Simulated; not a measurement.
# SrMg: the cost of one run

Program: an electronic-structure code. Level of theory: DFT LDA, frozen-core PAW, scalar-relativistic unless said. These are calculated values, not measurements.

1 further run of the same task is left out (it didn't finish). Runs told in other sessions of the task aren't counted.

**1. The starting structure**

Symmetry: Pm-3m, No. 221, cubic system. The conventional cell has a = 3.900 Å, b = 3.900 Å, c = 3.900 Å, α = 90.00°, β = 90.00°, γ = 90.00°. Sr (site symmetry m-3m) is surrounded by 8 Mg at 3.38 Å. Mg (site symmetry m-3m) is surrounded by 8 Sr at 3.38 Å.

As a file:

```
Sr Mg
1.0
     3.90000    0.00000    0.00000
     0.00000    3.90000    0.00000
     0.00000    0.00000    3.90000
Sr Mg
1 1
Cartesian
  1.9500 1.9500 1.9500
  0.0000 0.0000 0.0000
```

Cartesian axes are those of the input's lattice vectors. The structure goes back to a database entry.

**2. Cell and atoms relaxed, PAW**

File input.yaml:

```yaml
crystal:
  lattice:
    - [3.9, 0.0, 0.0]
    - [0.0, 3.9, 0.0]
    - [0.0, 0.0, 3.9]
  atoms:
    - { symbol: Sr, position: [0.5, 0.5, 0.5] }
    - { symbol: Mg, position: [0.0, 0.0, 0.0] }
kpoints:
  mp_grid: { grid: [12, 12, 12] }
scf:
  occupations: { method: fermi_dirac, width: 0.08 }
hamiltonian:
  xc: lda
  pseudopotentials: { kind: paw }
relax:
  f_tol: 0.002
  max_steps: 80
  cell: {}
output:
  forces: true
  stress: true
  write_density: true
  write_potential: true
  elf: true
  volumetric_format: npy
```

Command:

```
dft run input.yaml --threads 1 --pin off --max-ram 2560MiB --backend cpu --events-out ev --progress --plain --runs-dir out
```

**Question.** How long does this run take on 1 thread of Arm Neoverse V2, shared host, and how much memory does it need?

About 19 s, with a peak of 0.37 GiB.
